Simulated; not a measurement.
# C3H3F3O2 (methyl trifluoroacetate) at B3LYP/6-31G(d) (spherical functions)

Aim: the energy change on altering one bond length of C3H3F3O2 (methyl trifluoroacetate) at B3LYP/6-31G* (spherical functions), from 2 runs. 

The results are computed with an electronic-structure code.

64 further runs of the same task are left out: 64 set aside as unsound or not needed. Runs told in other sessions of the task aren't counted.

**1. The structure to begin with**

C3H3F3O2: 11 atoms, total charge 0, spin state singlet. As SMILES, `COC(=O)C(F)(F)F`. Geometry: relaxed at PBE0-D4/def2-TZVP. This is one conformer, not always the lowest.

Bond lengths: C1–O2 1.430 Å, O2–C3 1.320 Å, C3–O4 1.193 Å, C3–C5 1.545 Å, C5–F6 1.334 Å, C5–F7 1.321 Å, C5–F8 1.333 Å, C1–H9 1.086 Å, C1–H10 1.090 Å, C1–H11 1.090 Å. Some angles: C1–O2–C3 115.3°, O2–C3–O4 127.1°, O2–C3–C5 109.6°, O4–C3–C5 123.3°, C3–C5–F6 110.4°, C3–C5–F7 110.4°, C3–C5–F8 110.6°, F6–C5–F7 108.6°, F6–C5–F8 108.2°, F7–C5–F8 108.6°.

**2. The energy at B3LYP/6-31G(d) (spherical functions)**

File run.yaml:

```yaml
crystal:
  periodic: [false, false, false]
  atoms:
    - symbol: C
      position_ang: [0.987340, -1.388300, 0.800210]
    - symbol: O
      position_ang: [0.048370, -0.316560, 0.677640]
    - symbol: C
      position_ang: [-0.029210, 0.230460, -0.520820]
    - symbol: O
      position_ang: [0.592550, -0.074050, -1.492370]
    - symbol: C
      position_ang: [-1.073790, 1.368470, -0.504200]
    - symbol: F
      position_ang: [-0.719200, 2.313270, 0.367600]
    - symbol: F
      position_ang: [-1.175430, 1.917080, -1.701670]
    - symbol: F
      position_ang: [-2.270350, 0.900460, -0.147950]
    - symbol: H
      position_ang: [0.921890, -1.718460, 1.833240]
    - symbol: H
      position_ang: [1.992680, -1.035020, 0.570100]
    - symbol: H
      position_ang: [0.725140, -2.197350, 0.118230]
basis:
  gaussian: {orbitals: 6-31G_st_-spherical.json}
accuracy: high
hamiltonian: {xc: {name: B3LYP}}
output: {orbitals: {seedname: orbitals}}
```

The basis set 6-31G* is read from a file made from the Basis Set Exchange's data (not shown).

The run is started by

```
$ dft run run.yaml --threads 1 --pin off --max-ram 3480MiB --events-out events.jsonl --progress --plain --runs-dir runs
```

The program printed:

```text
Warning: RAYON_NUM_THREADS=1 ignored (pool sized by the plan → 1); use --threads N
Functional definition: B3LYP
  name "B3LYP"
  parameter a0 = 0.2
  parameter ax = 0.72
  parameter ac = 0.81
  exchange = (1 - a0 - ax)*slater_x + ax*b88_x + a0*exact_x
  correlation = (1 - ac)*vwn_rpa_c + ac*lyp_c
2801 factors; integrals over basis functions are off by at most 9.4e-9 eV
mean field evaluation 1: about -15396.6593 eV, gradient 6.4e1 eV
mean field evaluation 2: about -15382.8444 eV, gradient 1.1e2 eV
mean field evaluation 4: about -15403.4803 eV, gradient 7.7e0 eV
mean field evaluation 8: about -15403.9019 eV, gradient 1.1e0 eV
mean field evaluation 16: about -15403.9044 eV, gradient 1.5e-4 eV
mean field -15403.90440432 eV, -566.0830457174 hartree, gradient 1.9e-8 eV, S^2 0.000000; 0 other end points of the search recorded, 0 dependent functions left out
reference -15403.90443486 eV, -566.0830468395 hartree; 32, 32 occupied and 86, 86 virtual orbitals, 2801 factors
Total energy: -15403.90443486 eV, -566.0830468395 hartree
```

Run time: 18 s. Hardware: 1 thread of Arm Neoverse V1, shared host; peak memory 0.52 GiB.

**3. The distorted shape, same level**

File in.yaml:

```yaml
crystal:
  periodic: [false, false, false]
  atoms:
    - {symbol: C, position_ang: [0.183070, -1.670923, 0.984298]}
    - {symbol: O, position_ang: [-0.755900, -0.599183, 0.861728]}
    - {symbol: C, position_ang: [-0.833480, -0.052163, -0.336732]}
    - {symbol: O, position_ang: [-0.211720, -0.356673, -1.308282]}
    - {symbol: C, position_ang: [-1.878060, 1.085847, -0.320112]}
    - {symbol: F, position_ang: [-1.523470, 2.030647, 0.551688]}
    - {symbol: F, position_ang: [-1.979700, 1.634457, -1.517582]}
    - {symbol: F, position_ang: [-3.074620, 0.617837, 0.036138]}
    - {symbol: H, position_ang: [0.117620, -2.001083, 2.017328]}
    - {symbol: H, position_ang: [1.992680, -1.035020, 0.570100]}
    - {symbol: H, position_ang: [-0.079130, -2.479973, 0.302318]}
basis:
  gaussian: {orbitals: 6-31G_st_-spherical.json}
hamiltonian: {xc: {name: B3LYP}}
output: {orbitals: {seedname: orbitals}}
accuracy: high
```

The basis set 6-31G* is read from a file made from the Basis Set Exchange's data (not shown).

The run is started by

```
$ dft run in.yaml --threads 1 --pin off --max-ram 3480MiB --events-out events.jsonl --progress --plain --runs-dir runs
```

The program printed:

```text
Warning: RAYON_NUM_THREADS=1 ignored (pool sized by the plan → 1); use --threads N
Functional definition: B3LYP
  name "B3LYP"
  parameter a0 = 0.2
  parameter ax = 0.72
  parameter ac = 0.81
  exchange = (1 - a0 - ax)*slater_x + ax*b88_x + a0*exact_x
  correlation = (1 - ac)*vwn_rpa_c + ac*lyp_c
2803 factors; integrals over basis functions are off by at most 9.5e-9 eV
mean field evaluation 1: about -15392.9768 eV, gradient 6.4e1 eV
mean field evaluation 2: about -15376.5599 eV, gradient 1.1e2 eV
mean field evaluation 4: about -15400.0147 eV, gradient 9.3e0 eV
mean field evaluation 8: about -15400.4987 eV, gradient 1.1e0 eV
mean field evaluation 16: about -15400.5016 eV, gradient 3.9e-4 eV
mean field -15400.50157668 eV, -565.9579941079 hartree, gradient 4.1e-8 eV, S^2 0.000000; 0 other end points of the search recorded, 0 dependent functions left out
reference -15400.50161034 eV, -565.9579953450 hartree; 32, 32 occupied and 86, 86 virtual orbitals, 2803 factors
Total energy: -15400.50161034 eV, -565.9579953450 hartree
```

It took 18 s on 1 thread of Arm Neoverse V1, shared host; peak memory 0.52 GiB.

**4. Outcome**

At B3LYP/6-31G* (spherical functions):

```
                                                          quantity          value
                                         first shape: total energy  -566.08305 Eh
                                          first shape: HOMO energy       -8.25 eV
                                          first shape: LUMO energy       -0.66 eV
                                        first shape: HOMO–LUMO gap        7.59 eV
                                     distorted shape: total energy  -565.95800 Eh
                                      distorted shape: HOMO energy       -8.01 eV
                                      distorted shape: LUMO energy       -2.38 eV
                                    distorted shape: HOMO–LUMO gap        5.63 eV
energy change with the C1–H10 bond stretched from 1.090 to 1.962 Å       3.403 eV
```

**Reading.** With the C1–H10 bond stretched from 1.090 to 1.962 Å the energy rises by 3.40 eV (78 kcal/mol). The first shape isn't relaxed at this level, so the change isn't measured from a minimum. A restricted reference can't describe the breaking bond well at this length.
